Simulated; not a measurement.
# CsCrBr3 (element-swapped structure): how the settings move a relaxation, part 3 of 4

Aim: see which settings change the result for CsCrBr3 (element-swapped structure), by how much, and at what cost.

Reference level DFT PBE, plane waves, PAW, scalar-relativistic, collinear spin. Earlier steps stand in the parts before.

## (4) Changing settings: n_extra_bands 32

input.yaml

```yaml
crystal:
  lattice:
    - [5.50697365, 0.0, 0.0]
    - [0.0, 5.50697365, 0.0]
    - [0.0, 0.0, 5.50697365]
  atoms:
    - { symbol: Cr, position: [0.0, 0.0, 0.0], spin: 3.7 }
    - { symbol: Br, position: [0.5, 0.0, 0.0] }
    - { symbol: Br, position: [0.0, 0.5, 0.0] }
    - { symbol: Br, position: [0.0, 0.0, 0.5] }
    - { symbol: Cs, position: [0.5, 0.5, 0.5] }
kpoints:
  mp_grid: { grid: [3, 3, 3], shift: [0, 0, 0] }
magnetization:
  spin_polarized: true
scf:
  occupations: { method: fermi_dirac }
  n_extra_bands: 32
hamiltonian:
  pseudopotentials: { kind: paw }
  xc: pbe
basis:
  ecutwfc: 420
output:
  forces: true
  stress: true
  eigenvalues: true
relax:
  max_steps: 40
  cell: {}
```

Launch:

```bash
> dft run input.yaml --threads 1 --pin off --max-ram 2560MiB --backend cpu --events-out ev --progress --plain --runs-dir out
```

The program printed (excerpt; [...] marks lines left out):

```text
Warning: RAYON_NUM_THREADS=1 ignored (pool sized by the plan → 1); use --threads N
scf.n_extra_bands = 32 over 22 filled bands (N_el = 44.0): the run solves 54 bands
[...]
Pseudopotentials: kind: paw
Pseudopotential: Cr, paw, valence charge 14, recommended cutoff 420 eV (normal), Cr.paw
Pseudopotential: Br, paw, valence charge 7, recommended cutoff 420 eV (normal), Br.paw
Pseudopotential: Cs, paw, valence charge 9, recommended cutoff 420 eV (normal), Cs.paw
[...]
    - [-1.2839532962581573e-33, 5.362682951418546, 5.135813185032629e-34]
    - [5.135813185032629e-34, 5.135813185032629e-34, 5.362682951418546]
  atoms:
    - { symbol: Cr, position: [4.476488331865024e-34, -3.3690237706036993e-34, 4.015679535733028e-47] }
    - { symbol: Br, position: [0.5, 2.8677503376039286e-34, -6.227541774514816e-48] }
    - { symbol: Br, position: [-1.4688477339005469e-34, 0.5, 6.070383209561395e-47] }
    - { symbol: Br, position: [-2.168299035753749e-34, -2.2149291225458598e-35, 0.5] }
    - { symbol: Cs, position: [0.5, 0.5, 0.5] }
```

Run time: 22 s. Hardware: 1 thread of an Arm CPU, shared host; peak memory 0.45 GiB.

The changed band count doesn't alter the result here (within 0.5 meV/atom).

## (5) Changed: eigensolver.kind davidson, basis.precision f64

input.yaml

```yaml
crystal:
  lattice:
    - [5.50697365, 0.0, 0.0]
    - [0.0, 5.50697365, 0.0]
    - [0.0, 0.0, 5.50697365]
  atoms:
    - { symbol: Cr, position: [0.0, 0.0, 0.0], spin: 3.7 }
    - { symbol: Br, position: [0.5, 0.0, 0.0] }
    - { symbol: Br, position: [0.0, 0.5, 0.0] }
    - { symbol: Br, position: [0.0, 0.0, 0.5] }
    - { symbol: Cs, position: [0.5, 0.5, 0.5] }
kpoints:
  mp_grid: { grid: [3, 3, 3], shift: [0, 0, 0] }
magnetization:
  spin_polarized: true
scf:
  occupations: { method: fermi_dirac }
  eigensolver: { kind: davidson }
hamiltonian:
  pseudopotentials: { kind: paw }
  xc: pbe
basis:
  ecutwfc: 420
  precision: f64
output:
  forces: true
  stress: true
  eigenvalues: true
relax:
  max_steps: 40
  cell: {}
```

Launch:

```bash
> dft run input.yaml --threads 1 --pin off --max-ram 2560MiB --backend cpu --events-out ev --progress --plain --runs-dir out
```

The program printed (excerpt; [...] marks lines left out):

```text
Warning: RAYON_NUM_THREADS=1 ignored (pool sized by the plan → 1); use --threads N
[...]
[... 5 set-up lines as earlier in the session ...]
[...]
Crystal: 5 atoms, lattice volume = 167.009 Å³
[...]
    - [7.703719777548942e-34, 1.2839532962581572e-34, 5.362683533458574]
  atoms:
    - { symbol: Cr, position: [1.4012341080492167e-33, 2.296531774423634e-34, 1.1890672131534934e-34] }
    - { symbol: Br, position: [0.49999999999999994, 4.896159112976223e-35, -9.326017358062153e-36] }
    - { symbol: Br, position: [-3.707091899832855e-34, 0.5, 2.3315043395023695e-36] }
    - { symbol: Br, position: [-4.056817550759459e-34, -2.0167512536793176e-34, 0.5] }
    - { symbol: Cs, position: [0.49999999999999994, 0.5, 0.5] }
```

Run time: 16 s. Hardware: 1 thread of an Arm CPU, shared host; peak memory 0.42 GiB.

The changed solver and arithmetic precision doesn't alter the result here (within 0.5 meV/atom).

(Part 3 of 4 ends here.)
